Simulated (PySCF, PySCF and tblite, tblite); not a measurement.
# C6H8F2O: conformers and averaged spectra, part 2 of 2

PySCF and tblite. Atoms count from 0.

## 8. Shieldings, conformer 1: HSE06/pcSseg-1 in chloroform

What the job is given:

```
{"job": {"xc": "HSE06", "basis": "pcSseg-1", "solvent": "chloroform", "scf": {"level_shift": 0.2}, "kind": "nmr", "pop": false}, "charge": 0, "multiplicity": 1}
C      2.405923    -0.596745    -0.624159
O      1.044445    -0.569347    -1.000135
C      0.240414     0.386302    -0.344825
C     -0.207400    -0.098391     1.063130
C     -1.701606    -0.144592     0.957825
F     -2.422058    -0.519420     2.012989
C     -2.146363     0.211164    -0.235588
F     -3.411856     0.276517    -0.642351
C     -1.045146     0.573988    -1.184384
H      2.882011     0.379875    -0.787912
H      2.889230    -1.343810    -1.255844
H      2.529884    -0.880350     0.429150
H      0.789838     1.339231    -0.260308
H      0.118236     0.581499     1.854301
H      0.201967    -1.089430     1.275872
H     -1.148694     1.599128    -1.548472
H     -1.025823    -0.093590    -2.050023
```

Output:

```text
final grid: 144640 points
cycle   1  E = -507.6447369757  dE =  1.360e+00  |g| = 8.191e-01  |ddm| = 3.664e+00
cycle   2  E = -507.6371376099  dE =  7.599e-03  |g| = 9.195e-01  |ddm| = 1.100e+00
cycle   3  E = -507.7623037173  dE = -1.252e-01  |g| = 1.283e-01  |ddm| = 4.097e-01
cycle   4  E = -507.7654838682  dE = -3.180e-03  |g| = 2.411e-02  |ddm| = 1.231e-01
cycle   5  E = -507.7655926080  dE = -1.087e-04  |g| = 9.118e-03  |ddm| = 3.689e-02
cycle   6  E = -507.7656030910  dE = -1.048e-05  |g| = 3.624e-03  |ddm| = 8.278e-03
cycle   7  E = -507.7656054848  dE = -2.394e-06  |g| = 8.698e-04  |ddm| = 2.464e-03
cycle   8  E = -507.7656056540  dE = -1.693e-07  |g| = 1.426e-04  |ddm| = 7.985e-04
cycle   9  E = -507.7656056489  dE =  5.157e-09  |g| = 5.127e-05  |ddm| = 2.685e-04
cycle  10  E = -507.7656056498  dE = -9.353e-10  |g| = 1.199e-05  |ddm| = 9.477e-05
level shift removed, Fock matrix diagonalised once more
converged SCF energy = -507.7656056498

GIAO shielding tensors (ppm)
atom      isotropic    diamagn.    paramagn.     s11        s22        s33       span
  0 C      126.573     244.374    -117.800     90.888    105.795    183.037     92.149
  1 O      280.481     398.132    -117.650    234.653    269.199    337.593    102.940
  2 C      112.229     247.354    -135.125     87.052     91.654    157.982     70.930
  3 C      147.325     250.887    -103.562    127.506    144.126    170.342     42.836
  4 C       42.135     254.736    -212.601    -27.542     65.506     88.442    115.984
  5 F      330.182     471.136    -140.954    246.145    297.811    446.591    200.445
  6 C       42.225     256.264    -214.039    -27.489     66.429     87.735    115.224
  7 F      331.515     470.293    -138.777    245.581    297.114    451.850    206.269
  8 C      145.243     250.113    -104.870    117.193    146.535    172.002     54.809
  9 H       28.411      28.787      -0.376     24.641     25.989     34.603      9.962
 10 H       27.823      28.031      -0.209     23.780     25.330     34.357     10.577
 11 H       28.087      29.716      -1.629     23.902     26.368     33.990     10.088
 12 H       27.626      32.470      -4.844     25.140     26.622     31.116      5.976
 13 H       28.730      30.579      -1.849     24.994     27.443     33.753      8.759
 14 H       28.938      31.232      -2.293     25.113     28.844     32.858      7.746
 15 H       28.480      29.386      -0.905     24.821     27.081     33.539      8.718
 16 H       28.954      30.230      -1.276     25.461     28.462     32.940      7.480
```

It took 1.9 min on 1 thread of Intel Xeon at 2.50GHz, shared host; peak memory 1.3 GiB.

This run: HOMO -6.47 eV, LUMO 0.63 eV; dipole 3.94 D.

## 9. Shieldings, conformer 2: HSE06/pcSseg-1 in chloroform

What the job is given:

```
{"job": {"xc": "HSE06", "basis": "pcSseg-1", "solvent": "chloroform", "scf": {"level_shift": 0.2}, "kind": "nmr", "pop": false}, "charge": 0, "multiplicity": 1}
C     -1.852017    -0.250792    -0.998527
O     -1.618891    -0.057699     0.384982
C     -0.299302     0.107017     0.839565
C      0.408688     1.334046     0.204291
C      1.368376     0.706878    -0.763121
F      2.006579     1.466657    -1.650403
C      1.473853    -0.601939    -0.596664
F      2.241319    -1.448194    -1.279792
C      0.606651    -1.111636     0.516150
H     -2.933009    -0.351019    -1.111200
H     -1.368385    -1.161389    -1.373168
H     -1.509008     0.603099    -1.595723
H     -0.396556     0.237473     1.924758
H      0.940347     1.913325     0.964785
H     -0.303314     1.999825    -0.286666
H      1.208542    -1.390430     1.385991
H      0.019131    -1.983191     0.222154
```

Output:

```text
final grid: 144640 points
cycle   1  E = -507.6429785991  dE =  1.369e+00  |g| = 8.208e-01  |ddm| = 3.642e+00
cycle   2  E = -507.6337352498  dE =  9.243e-03  |g| = 9.253e-01  |ddm| = 1.124e+00
cycle   3  E = -507.7606328021  dE = -1.269e-01  |g| = 1.281e-01  |ddm| = 4.177e-01
cycle   4  E = -507.7637930998  dE = -3.160e-03  |g| = 2.464e-02  |ddm| = 1.238e-01
cycle   5  E = -507.7639068793  dE = -1.138e-04  |g| = 8.923e-03  |ddm| = 3.725e-02
cycle   6  E = -507.7639167851  dE = -9.906e-06  |g| = 3.644e-03  |ddm| = 8.659e-03
cycle   7  E = -507.7639192532  dE = -2.468e-06  |g| = 8.522e-04  |ddm| = 2.607e-03
cycle   8  E = -507.7639189456  dE =  3.076e-07  |g| = 1.478e-04  |ddm| = 8.552e-04
cycle   9  E = -507.7639189533  dE = -7.766e-09  |g| = 5.393e-05  |ddm| = 2.867e-04
cycle  10  E = -507.7639194619  dE = -5.086e-07  |g| = 1.204e-05  |ddm| = 1.022e-04
cycle  11  E = -507.7639194620  dE = -1.206e-10  |g| = 5.315e-06  |ddm| = 4.062e-05
level shift removed, Fock matrix diagonalised once more
converged SCF energy = -507.7639194620

GIAO shielding tensors (ppm)
atom      isotropic    diamagn.    paramagn.     s11        s22        s33       span
  0 C      135.317     246.360    -111.044    110.709    112.081    183.161     72.452
  1 O      290.026     395.351    -105.325    205.459    302.939    361.679    156.221
  2 C      115.068     245.214    -130.146     87.081    103.038    155.084     68.002
  3 C      150.516     252.376    -101.860    124.037    156.493    171.018     46.981
  4 C       41.204     254.894    -213.690    -27.761     66.962     84.411    112.172
  5 F      330.206     471.202    -140.995    245.631    294.652    450.335    204.703
  6 C       41.189     254.809    -213.620    -27.790     66.959     84.397    112.187
  7 F      330.186     471.261    -141.075    245.597    294.625    450.337    204.740
  8 C      150.477     252.259    -101.782    123.991    156.472    170.967     46.976
  9 H       28.013      28.335      -0.322     23.589     25.808     34.642     11.053
 10 H       28.353      30.353      -1.999     24.375     27.212     33.473      9.097
 11 H       28.352      30.338      -1.986     24.374     27.220     33.461      9.087
 12 H       27.096      30.620      -3.524     22.954     25.967     32.367      9.414
 13 H       28.651      29.633      -0.983     24.999     26.611     34.341      9.343
 14 H       28.982      30.949      -1.967     25.818     27.832     33.295      7.477
 15 H       28.649      29.661      -1.012     25.000     26.612     34.336      9.336
 16 H       28.985      30.969      -1.984     25.825     27.827     33.304      7.479
```

Run time: 2.1 min. Hardware: 1 thread of Intel Xeon at 2.50GHz, shared host; peak memory 1.3 GiB.

Key values: HOMO -6.52 eV, LUMO 0.55 eV; dipole 1.56 D.

## 10. Averages: properties at HSE06/pcSseg-1 in chloroform

What the job is given:

```
{"job": {"study": "conf", "smiles": "COC1CC(F)=C(F)C1", "search": {"seed": 7696, "n_embed": 90, "ff_keep": 18, "window": 2.0, "nmax": 7, "temps": [220, 250, 298.15, 350, 500], "t_ref": 298.15, "order": 0.002, "w0": 0}, "level": {"nmr": {"xc": "HSE06", "basis": "pcSseg-1", "solvent": "chloroform", "scf": {"level_shift": 0.2}}, "alter": {"geometry": "GFN1-xTB"}, "change": "HSE06/pcSseg-1; solvent chloroform; level_shift 0.2; GFN1-xTB geometries", "top": 4}, "kind": "conf"}, "charge": 0, "multiplicity": 1}
C      2.405923    -0.596745    -0.624159
O      1.044445    -0.569347    -1.000135
C      0.240414     0.386302    -0.344825
C     -0.207400    -0.098391     1.063130
C     -1.701606    -0.144592     0.957825
F     -2.422058    -0.519420     2.012989
C     -2.146363     0.211164    -0.235588
F     -3.411856     0.276517    -0.642351
C     -1.045146     0.573988    -1.184384
H      2.882011     0.379875    -0.787912
H      2.889230    -1.343810    -1.255844
H      2.529884    -0.880350     0.429150
H      0.789838     1.339231    -0.260308
H      0.118236     0.581499     1.854301
H      0.201967    -1.089430     1.275872
H     -1.148694     1.599128    -1.548472
H     -1.025823    -0.093590    -2.050023
```

Output:

```text
conformer  sym    E(xTB)   E(DFT)   G(298.15 K)  weight  dipole/D
    1     C1      0.000    0.000    0.000   0.9539    3.940
    2     Cs      0.109    0.570    1.795   0.0461    1.565

mean shielding (ppm) by class
class atoms           220 K      250 K   298.15 K      350 K      500 K
  0 C  0            126.844    126.899    126.976    127.047    127.196
  1 O  1            280.777    280.837    280.921    280.998    281.161
  2 C  2            112.317    112.335     112.36    112.383    112.431
  3 C  3,8          146.414    146.441    146.478    146.512    146.584
  4 C  4,6            42.15     42.144     42.135     42.127      42.11
  5 F  5,7          330.829    330.825    330.819    330.813    330.802
  6 H  9,10,11       28.111     28.112     28.113     28.114     28.116
  7 H  12             27.61     27.606     27.602     27.598     27.588
  8 H  13,15         28.607     28.607     28.607     28.608     28.608
  9 H  14,16         28.947     28.948     28.948     28.948     28.949
```

It took 4 min on 1 thread of Intel Xeon at 2.50GHz, shared host. This counts the runs that the step sums up.

Against the first level, at 298 K (shieldings, ppm; largest changes first):

```
       atoms  B97-2/pcSseg-1 in benzene  HSE06/pcSseg-1 in chloroform  change
      F5, F7                      327.4                         330.8    +3.4
      C4, C6                       44.0                          42.1    -1.9
      C3, C8                      147.8                         146.5    -1.3
          C0                      128.0                         127.0    -1.0
          O1                      281.9                         280.9    -1.0
    H13, H15                      28.91                         28.61   -0.31
H9, H10, H11                      28.34                         28.11   -0.23
         H12                      27.74                         27.60   -0.13
    H14, H16                      29.02                         28.95   -0.07
          C2                      112.4                         112.4    -0.0
```

Weights: from B3LYP/def2-SVP in benzene energies 1: 97 %, 2: 3 %; from HSE06/pcSseg-1 in chloroform energies 1: 95 %, 2: 5 % (with a dispersion term where the level has one and the same thermal terms, so they don't follow from the SCF energies alone). Times: 4.1 min and 4 min.

## 11. Results

This closing draws on all 2 parts.

```
                                       quantity                                                value
                                     conformers  2; the first in weight is no. 1 (C1), 97 % at 298 K
                        root-mean-square dipole                                               3.22 D
averaged 13C shifts (B97-2/pcSseg-1 in benzene)                          142.5, 74.2, 58.6, 38.8 ppm
 averaged 1H shifts (B97-2/pcSseg-1 in benzene)                           4.07, 3.47, 2.90, 2.79 ppm
```

In words: Conformer 1 leads with 97 % at 298 K, and its share goes from 99 % at 220 K to 95 % at 500 K. Going from B97-2/pcSseg-1 in benzene to HSE06/pcSseg-1 in chloroform moves F5 most, by 3.4 ppm of raw shielding (the geometries differ too); the energies behind both averages, dispersion terms included where typed, rank the same conformer first.
